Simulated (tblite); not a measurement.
# GFN1-xTB run of C2H9PSi2 (SMILES C=C[SiH2]P[SiH3])

What is the electrostatic solvation energy at fixed shape (ddCOSMO, ε = 46.7) of C2H9PSi2 at GFN1-xTB? 

Program for the calculation: tblite 0.8.0.

5 further runs of the same task are left out: 1 that didn't finish, 4 set aside as unsound or not needed.

## 1. The structure to begin with

The species is C2H9PSi2 (14 atoms), meant as a singlet with charge 0. As SMILES, `C=C[SiH2]P[SiH3]`. The coordinates come from a GFN2-xTB relaxation. This is one conformer, not always the lowest.

Bond lengths: C1–C2 1.324 Å, C2–Si3 1.886 Å, Si3–P4 2.244 Å, P4–Si5 2.230 Å, C1–H6 1.078 Å, C1–H7 1.080 Å, C2–H8 1.085 Å, Si3–H9 1.465 Å, Si3–H10 1.466 Å, P4–H11 1.379 Å, Si5–H12 1.462 Å, Si5–H13 1.465 Å, Si5–H14 1.462 Å. Some angles: C1–C2–Si3 125.1°, C2–Si3–P4 113.3°, Si3–P4–Si5 104.5°, C1–C2–H8 118.3°, Si3–C2–H8 116.6°, C2–C1–H6 121.7°, C2–C1–H7 122.6°, C2–Si3–H9 110.4°, C2–Si3–H10 109.3°, P4–Si3–H9 106.5°.

## 2. A calculation of the kind “dissociation” at GFN1-xTB

molecule.sdf

```

     RDKit          3D

 14 13  0  0  0  0  0  0  0  0999 V2000
   -1.6018   -0.1227    1.8620 C   0  0  0  0  0  0  0  0  0  0  0  0
   -0.4080    0.2092    1.3960 C   0  0  0  0  0  0  0  0  0  0  0  0
    0.8838   -1.0078    0.7567 Si  0  0  0  0  0  4  0  0  0  0  0  0
    1.1101   -0.9733   -1.4757 P   0  0  0  0  0  0  0  0  0  0  0  0
    0.5318    1.0984   -2.0631 Si  0  0  0  0  0  4  0  0  0  0  0  0
   -1.9149   -1.1518    1.9349 H   0  0  0  0  0  0  0  0  0  0  0  0
   -2.3204    0.6101    2.1979 H   0  0  0  0  0  0  0  0  0  0  0  0
   -0.1492    1.2618    1.3478 H   0  0  0  0  0  0  0  0  0  0  0  0
    0.5153   -2.3795    1.1165 H   0  0  0  0  0  0  0  0  0  0  0  0
    2.1977   -0.6500    1.2992 H   0  0  0  0  0  0  0  0  0  0  0  0
   -0.1253   -1.5242   -1.7446 H   0  0  0  0  0  0  0  0  0  0  0  0
    1.6167    1.9852   -1.6445 H   0  0  0  0  0  0  0  0  0  0  0  0
   -0.7267    1.5508   -1.4650 H   0  0  0  0  0  0  0  0  0  0  0  0
    0.3908    1.0939   -3.5181 H   0  0  0  0  0  0  0  0  0  0  0  0
  2  1  2  0
  3  2  1  0
  4  3  1  0
  5  4  1  0
  6  1  1  0
  7  1  1  0
  8  2  1  0
  9  3  1  0
 10  3  1  0
 11  4  1  0
 12  5  1  0
 13  5  1  0
 14  5  1  0
M  END
$$$$
```

script.py

```python
import json
import numpy as np
from tblite.interface import Calculator
from rdkit import Chem

mol = Chem.MolFromMolFile("molecule.sdf", removeHs=False, sanitize=False)
symbols = [a.GetSymbol() for a in mol.GetAtoms()]
numbers = np.array([a.GetAtomicNum() for a in mol.GetAtoms()])
positions = mol.GetConformer().GetPositions() / 0.529177210903

def run(atoms, charge, uhf):
    calc = Calculator("GFN1-xTB", numbers[atoms], positions[atoms], charge=charge, uhf=uhf)
    calc.set("verbosity", 0)
    return calc.singlepoint()

wfn = run(list(range(len(numbers))), 0, 0)
a, b = [0, 1, 2, 3, 4, 5, 6, 7, 8, 9, 10, 11, 12], [13]  # atoms on either side of the bond
channels = [[0, 1, 0, 1], [1, 0, -1, 0]]  # charge and unpaired electrons of a, then of b
print(f"whole molecule: E = {wfn.get('energy'):.8f} Eh")
print("fragment a:", " ".join(symbols[i] for i in a), "  fragment b:", " ".join(symbols[i] for i in b))
de = []
for qa, na, qb, nb in channels:
    ea, eb = run(a, qa, na).get("energy"), run(b, qb, nb).get("energy")
    de.append(float(ea + eb - wfn.get("energy")))
    print(f"a({qa:+d}, {na}) + b({qb:+d}, {nb}): E(a) = {ea:.6f}, E(b) = {eb:.6f} Eh, snapping energy {de[-1] * 627.5095:.3f} kcal/mol")
out = {k: np.asarray(wfn.get(k)).tolist() for k in ("energy", "gradient", "charges", "dipole", "orbital-energies", "orbital-occupations")}
out.update(symbols=symbols, positions=(positions * 0.529177210903).tolist(), snap=de)
json.dump(out, open("results.json", "w"))
```

Command:

```bash
$ python script.py
```

Output:

```text
whole molecule: E = -15.41147073 Eh
fragment a: C C Si P Si H H H H H H H H   fragment b: H
a(+0, 1) + b(+0, 1): E(a) = -14.785580, E(b) = -0.401429 Eh, snapping energy 140.851 kcal/mol
a(+1, 0) + b(-1, 0): E(a) = -14.366989, E(b) = -0.567809 Eh, snapping energy 299.117 kcal/mol
```

Run time: 0.66 s. Hardware: 1 thread of Intel Xeon at 2.50GHz (Skylake/Cascade Lake), shared host; peak memory 0.07 GiB.

## 3. A calculation of the kind “dissociation” at GFN1-xTB (ddCOSMO ε = 46.7)

molecule.sdf is that of step 2.

calc.py

```python
import json
import numpy as np
from tblite.interface import Calculator
from rdkit import Chem

mol = Chem.MolFromMolFile("molecule.sdf", removeHs=False, sanitize=False)
symbols = [a.GetSymbol() for a in mol.GetAtoms()]
numbers = np.array([a.GetAtomicNum() for a in mol.GetAtoms()])
positions = mol.GetConformer().GetPositions() / 0.5291772

def run(atoms, charge, uhf):
    xtb = Calculator("GFN1-xTB", numbers[atoms], positions[atoms], charge=charge, uhf=uhf)
    xtb.set("verbosity", 0)
    xtb.add("ddX-solvation", 46.7, "cosmo")
    return xtb.singlepoint()

wfn = run(list(range(len(numbers))), 0, 0)
a, b = [0, 1, 2, 3, 4, 5, 6, 7, 8, 10, 11, 12, 13], [9]  # atoms on either side of the bond
channels = [[0, 1, 0, 1], [1, 0, -1, 0]]  # charge and unpaired electrons of a, then of b
print(f"whole molecule: E = {wfn.get('energy'):.8f} Eh")
print("fragment a:", " ".join(symbols[i] for i in a), "  fragment b:", " ".join(symbols[i] for i in b))
de = []
for qa, na, qb, nb in channels:
    ea, eb = run(a, qa, na).get("energy"), run(b, qb, nb).get("energy")
    de.append(float(ea + eb - wfn.get("energy")))
    print(f"a({qa:+d}, {na}) + b({qb:+d}, {nb}): E(a) = {ea:.6f}, E(b) = {eb:.6f} Eh, snapping energy {de[-1] * 2625.4996:.3f} kJ/mol")
out = {k: np.asarray(wfn.get(k)).tolist() for k in ("energy", "gradient", "charges", "dipole", "orbital-energies", "orbital-occupations")}
out.update(symbols=symbols, positions=(positions * 0.529177210903).tolist(), snap=de)
json.dump(out, open("results.json", "w"))
```

Command:

```bash
$ python calc.py
```

Output:

```text
whole molecule: E = -15.41241087 Eh
fragment a: C C Si P Si H H H H H H H H   fragment b: H
a(+0, 1) + b(+0, 1): E(a) = -14.789602, E(b) = -0.401429 Eh, snapping energy 581.232 kJ/mol
a(+1, 0) + b(-1, 0): E(a) = -14.460233, E(b) = -0.764871 Eh, snapping energy 491.773 kJ/mol
```

Run time: 2.1 s. Hardware: 1 thread of Intel Xeon at 2.50GHz (Skylake/Cascade Lake), shared host; peak memory 0.071 GiB.

## 4. Summary of results

Level: GFN1-xTB.

```
                                        quantity         value
                         gas phase: total energy  -15.41147 Eh
                        gas phase: dipole moment        1.59 D
                          gas phase: HOMO energy     -10.87 eV
                          gas phase: LUMO energy      -7.30 eV
                        gas phase: HOMO–LUMO gap       3.56 eV
             gas phase: largest force on an atom    1.092 eV/Å
                 ddCOSMO, ε = 46.7: total energy  -15.41241 Eh
                ddCOSMO, ε = 46.7: dipole moment        1.64 D
                  ddCOSMO, ε = 46.7: HOMO energy     -10.81 eV
                  ddCOSMO, ε = 46.7: LUMO energy      -7.24 eV
                ddCOSMO, ε = 46.7: HOMO–LUMO gap       3.57 eV
     ddCOSMO, ε = 46.7: largest force on an atom    1.099 eV/Å
energy change from gas to solvent at fixed shape     -0.026 eV
```

The solvent model (ddCOSMO, ε = 46.7) lowers the energy by 0.03 eV (−2.5 kJ/mol) at the same shape. It holds the electrostatic part alone, without cavity or dispersion terms. The largest force (ddCOSMO, ε = 46.7) is 1.10 eV/Å: the shape isn't a stationary point for this species at this level. The largest force (gas phase) is 1.09 eV/Å: the shape isn't a stationary point for this species at this level. Mulliken charges (ddCOSMO, ε = 46.7) run from -0.12 on C2 to +0.22 on Si3.
